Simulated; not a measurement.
# SrLi2CaP2: a trial structure relaxed, part 2 of 2

Aim: relax a trial structure of SrLi2CaP2 and see where it ends.

DFT PBE, scalar-relativistic, plane waves, PAW. Earlier steps stand in the parts before.

## (4) Full relaxation

The end of the coarse run is made exact in the group found at a tolerance of 0.06 Å and reduced to its primitive cell.

Input file input.yaml:

```yaml
crystal:
  lattice:
    - [5.7089836497, 0.0, 0.0]
    - [0.0, 5.7089836497, 0.0]
    - [0.0, 0.0, 6.4890460246]
  atoms:
    - { symbol: Li, position: [0.0, 0.0, 0.5] }
    - { symbol: Li, position: [0.5, 0.5, 0.5] }
    - { symbol: Sr, position: [0.5, 0.5, 0.0] }
    - { symbol: Ca, position: [0.0, 0.0, 0.0] }
    - { symbol: P, position: [0.0, 0.5, 0.0] }
    - { symbol: P, position: [0.5, 0.0, 0.0] }
basis:
  ecutwfc: 420
kpoints:
  mp_grid: { grid: [8, 8, 6] }
hamiltonian:
  xc: pbe
scf:
  occupations: { method: gaussian, width: 0.1 }
output:
  forces: true
  stress: true
  eigenvalues: true
relax:
  adjacent_minimum: "off"
  f_tol: 0.01
  max_steps: 80
  cell: { stress_tol: 0.05 }
```

The run is started by

```bash
dft run input.yaml --threads 1 --pin off --max-ram 2048MiB --backend cpu --events-out ev --progress --plain --runs-dir out
```

Log (excerpt; [...] marks lines left out):

```text
Warning: RAYON_NUM_THREADS=1 ignored (pool sized by the plan → 1); use --threads N
[...]
Pseudopotentials: kind: paw
Pseudopotential: Li, paw, valence charge 3, recommended cutoff 420 eV (normal), Li.paw
Pseudopotential: Sr, paw, valence charge 10, recommended cutoff 420 eV (normal), Sr.paw
Pseudopotential: Ca, paw, valence charge 10, recommended cutoff 420 eV (normal), Ca.paw
Pseudopotential: P, paw, valence charge 5, recommended cutoff 420 eV (normal), P.paw
Functional definition: PBE
[...]
Crystal: 6 atoms, lattice volume = 211.494 Å³
Basis set: ecut = 420 eV, 4161 PW (Γ), exchange–correlation on 80×80×90 points (8 copies of the dense FFT grid, shifted against one another)
Bands: 24, of which v1, the nominal top of the filled ones, is band 18 counted from 1 (17 counted from 0)
Symmetry: 16 space group operations
Space group: P4/mmm (ITA 123), of the structure as read, at distance tolerance 6.0e-5 Å
[...]
--- Stress (GPa, compression-positive) ---
        0.010622       0.000000       0.000000
        0.000000       0.010622       0.000000
        0.000000       0.000000       0.012627
  P = ⅓ Tr σ = 0.0113 GPa (0.113 kbar)
--- Band table (eV; the first three rows and the last of 60) ---
[... band rows left out ...]
[...]
--- Relaxed structure (3 steps of the walk, 3 accepted, 1 SCFs on fresh bases) ---
  F+E_penalty+E_count = -7281.93476540 eV   max|allowed force component| = 6.944e-30 eV/Å   (the final SCF, on the basis selected at the relaxed cell)
  cell:  # Å, volume = 215.3596 Å³
    - [5.713521999733429, -3.460198970726812e-35, 0.0]
    - [-3.460198970726812e-35, 5.713521999733429, 0.0]
    - [0.0, 0.0, 6.59715159169814]
  atoms:
    - { symbol: Li, position: [-2.2512013271689266e-37, 9.196981031726712e-38, 0.5] }
    - { symbol: Li, position: [0.5, 0.5, 0.5] }
    - { symbol: Sr, position: [0.5, 0.5, 0.0] }
    - { symbol: Ca, position: [2.690460122714083e-37, 2.6080990985493666e-38, 0.0] }
    - { symbol: P, position: [-6.533974583734205e-37, 0.5, 0.0] }
    - { symbol: P, position: [0.5, -3.980782834628002e-38, 0.0] }
```

Wall time 71 s (1 thread of Arm Neoverse V2, shared host); peak memory 0.63 GiB.

The steps of the relaxation:

| step | E - E(step 1) (eV/cell) | largest force component (eV/Å) | pressure (GPa) | volume (Å³) |
| --- | --- | --- | --- | --- |
| 1 | 0.0000 | 0.0000 | 0.15 | 211.49 |
| 2 | -0.0025 | 0.0000 | 0.08 | 213.09 |
| 3 | -0.0040 | 0.0000 | 0.01 | 215.36 |
| 4 | -0.0042 | 0.0000 | 0.01 | 215.36 |

Step 1 is the start. Step 4 repeats the geometry before it on a plane-wave basis chosen anew for that cell, so its energy need not be comparable with the rows above.

|  | before | after | change |
| --- | --- | --- | --- |
| a (Å) | 5.709 | 5.714 | +0.1 % |
| b (Å) | 5.709 | 5.714 | +0.1 % |
| c (Å) | 6.489 | 6.597 | +1.7 % |
| volume (Å³/atom) | 35.25 | 35.89 | +1.8 % |
| shortest distance (Å) | 2.854 | 2.857 | +0.1 % |
| space group (0.01 Å) | P4/mmm | P4/mmm | same |

Forces and stress were held to the start's 16 operations: a distortion of lower symmetry was not tested.

## (5) Variant: ecutwfc 700 eV, n_extra_bands 32

Input file input.yaml:

```yaml
crystal:
  lattice:
    - [5.7135219997, 0.0, 0.0]
    - [0.0, 5.7135219997, 0.0]
    - [0.0, 0.0, 6.5971515917]
  atoms:
    - { symbol: Li, position: [0.0, 0.0, 0.5] }
    - { symbol: Li, position: [0.5, 0.5, 0.5] }
    - { symbol: Sr, position: [0.5, 0.5, 0.0] }
    - { symbol: Ca, position: [0.0, 0.0, 0.0] }
    - { symbol: P, position: [0.0, 0.5, 0.0] }
    - { symbol: P, position: [0.5, 0.0, 0.0] }
basis:
  ecutwfc: "700 eV"
kpoints:
  mp_grid: { grid: [8, 8, 6] }
hamiltonian:
  xc: pbe
scf:
  occupations: { method: gaussian, width: 0.1 }
  n_extra_bands: 32
output:
  forces: true
  eigenvalues: true
  stress: true
```

The run is started by

```bash
dft run input.yaml --threads 1 --pin off --max-ram 2048MiB --backend cpu --events-out ev --progress --plain --runs-dir out
```

Log (excerpt; [...] marks lines left out):

```text
Warning: RAYON_NUM_THREADS=1 ignored (pool sized by the plan → 1); use --threads N
scf.n_extra_bands = 32 over 18 filled bands (N_el = 36.0): the run solves 50 bands
[...]
[... 6 set-up lines as earlier in the session ...]
[...]
Crystal: 6 atoms, lattice volume = 215.360 Å³
Basis set: ecut = 700 eV, 9069 PW (Γ), exchange–correlation on 100×100×120 points (8 copies of the dense FFT grid, shifted against one another)
Bands: 50, of which v1, the nominal top of the filled ones, is band 18 counted from 1 (17 counted from 0)
[... 1 set-up line as earlier in the session ...]
[...]
SCF iter   8: F=-7281.936086 eV  HF=-7281.936086 eV  |F-HF|=8.57e-9  |Δ(HF+E_count)|=  9.19e-10  Δρ=1.50e-6  dr2=2.00e-8  ethr=2.78e-10  ⟨swp⟩=15.6  Hψ=23035  notcnv=0
[...]
SCF converged after 8 iterations
Free energy (F): -7281.936086 eV
[...]
E sigma→0 (E₀):  -7281.925363 eV
Entropy (-TS):   -0.021444 eV (-3.574 meV/atom)
Fermi energy:    2.553058 eV
[...]
--- Forces (eV/Å), atoms counted from 1 ---
  atom   1  Li    -0.00000000    -0.00000000     0.00000000
  atom   2  Li     0.00000000     0.00000000     0.00000000
  atom   3  Sr    -0.00000000     0.00000000     0.00000000
  atom   4  Ca     0.00000000    -0.00000000     0.00000000
  atom   5  P      0.00000000     0.00000000     0.00000000
  atom   6  P     -0.00000000     0.00000000     0.00000000
[...]
--- Stress (GPa, compression-positive) ---
        0.010209       0.000000       0.000000
        0.000000       0.010209       0.000000
        0.000000       0.000000       0.012388
  P = ⅓ Tr σ = 0.0109 GPa (0.109 kbar)
--- Band table (eV; the first three rows and the last of 60) ---
[...]
```

It took 59 s on 1 thread of Arm Neoverse V2, shared host; peak memory 1.3 GiB.

| run | ending | energy change | pressure (GPa) | gap (eV) | force (eV/Å) | cycles | time |
| --- | --- | --- | --- | --- | --- | --- | --- |
| step 4 | converged | 0 | 0.0 | 0.00 | 0.00 | - | 71 s |
| variant | converged | -0.2 meV/atom | 0.0 | 0.00 | 0.00 | 8 | 59 s |

Changing the cutoff and band count hardly moves the energy: -0.2 meV/atom.

## (6) Outcome

The summary covers parts 1 to 2. Changes of volume or cell count from the first structure of part 1.

| quantity | value |
| --- | --- |
| symmetry at the end (tolerance 0.05 Å) | space group P4/mmm (No. 123) |
| conventional cell | a = 5.714 Å, b = 5.714 Å, c = 6.597 Å, α = 90.00°, β = 90.00°, γ = 90.00° |
| volume | 35.89 Å³/atom |
| energy over the elements, black P | -0.02 eV/atom |
| gap on the mesh | none (metal) |

In words: The space group P4/mmm (No. 123) is kept, and the volume per atom grows by 81.9 % from the first guess. The formation energy of this structure is too near zero to say whether it is bound against the elements. No finished test with a distortion of lower symmetry is shown, so the end may be a saddle point.
